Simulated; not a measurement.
# TaRu5: one candidate of a structure search, part 3 of 4

Where does this trial cell of TaRu5 go when cell and atoms are let free?

DFT PBE, scalar-relativistic, plane waves, PAW.

### Step 4. Spin check on a coarse mesh

The input, input.yaml:

```yaml
crystal:
  lattice:
    - [2.7585892879, 0.0, 0.0]
    - [0.0, 2.7585892879, 0.0]
    - [0.0, 0.0, 11.5116491595]
  atoms:
    - { symbol: Ta, position: [0.0, 0.0, 0.0] }
    - { symbol: Ru, position: [0.0, 0.0, 0.6645217475], spin: 1.0 }
    - { symbol: Ru, position: [0.5, 0.5, 0.8187973081], spin: 1.0 }
    - { symbol: Ru, position: [0.5, 0.5, 0.1812026919], spin: 1.0 }
    - { symbol: Ru, position: [0.0, 0.0, 0.3354782525], spin: 1.0 }
    - { symbol: Ru, position: [0.5, 0.5, 0.5], spin: 1.0 }
basis:
  ecutwfc: 420
kpoints:
  mp_grid: { grid: [6, 6, 2] }
hamiltonian:
  xc: pbe
scf:
  occupations: { method: gaussian, width: 0.1 }
  lower_state_search: "off"
output:
  forces: true
  stress: true
  eigenvalues: true
  populations: true
magnetization:
  spin_polarized: true
```

On the command line:

```sh
> dft run input.yaml --threads 1 --pin off --max-ram 2560MiB --backend cpu --events-out ev --progress --plain --runs-dir out
```

Standard output, shortened:

```text
[...]
SCF converged after 22 iterations
Magnetization: 0.0000 μB (46.5000 up, 46.5000 down)
Absolute magnetization: 0.0000 μB (∫|ρ↑−ρ↓|, with the PAW one-centre terms)
Spin contamination: 0.0000 ħ² per cell (⟨S²⟩ above its minimum at these occupations)
[...]
        0.000000       0.000000       0.069432
  P = ⅓ Tr σ = -0.0809 GPa (-0.809 kbar)
--- Band table (eV; the first three rows and the last of 40) ---
[...]
--- Löwdin populations: 6 sites ---
  site symbol       q [e]    m [muB]
     0     Ta     12.7616     0.0000
     1     Ru     15.9033     0.0000
     2     Ru     15.9707    -0.0000
     3     Ru     15.9707    -0.0000
     4     Ru     15.9033     0.0000
     5     Ru     15.9395     0.0000
  spilling = 0.005925 (of n_electrons = 93.000000)
```

Run time: 29 s. Hardware: 1 thread of AMD EPYC 7R43 (Zen 3), shared host; peak memory 0.49 GiB.

Site by site:

```tsv
atom	Löwdin electrons
Ta1	12.76
Ru2	15.90
Ru3	15.97
Ru4	15.97
Ru5	15.90
Ru6	15.94
```

The Löwdin counts miss 0.55 of the 93 electrons, which the atomic orbitals do not span, so they are no charges.

The same cell is solved with trial moments on Ru. The largest site moment that stays is 0.00 μB and the cell's total 0.00 μB. The workflow keeps spin only above 0.25 μB on a site, so the next run goes without spin.

[end of part 3 of 4]
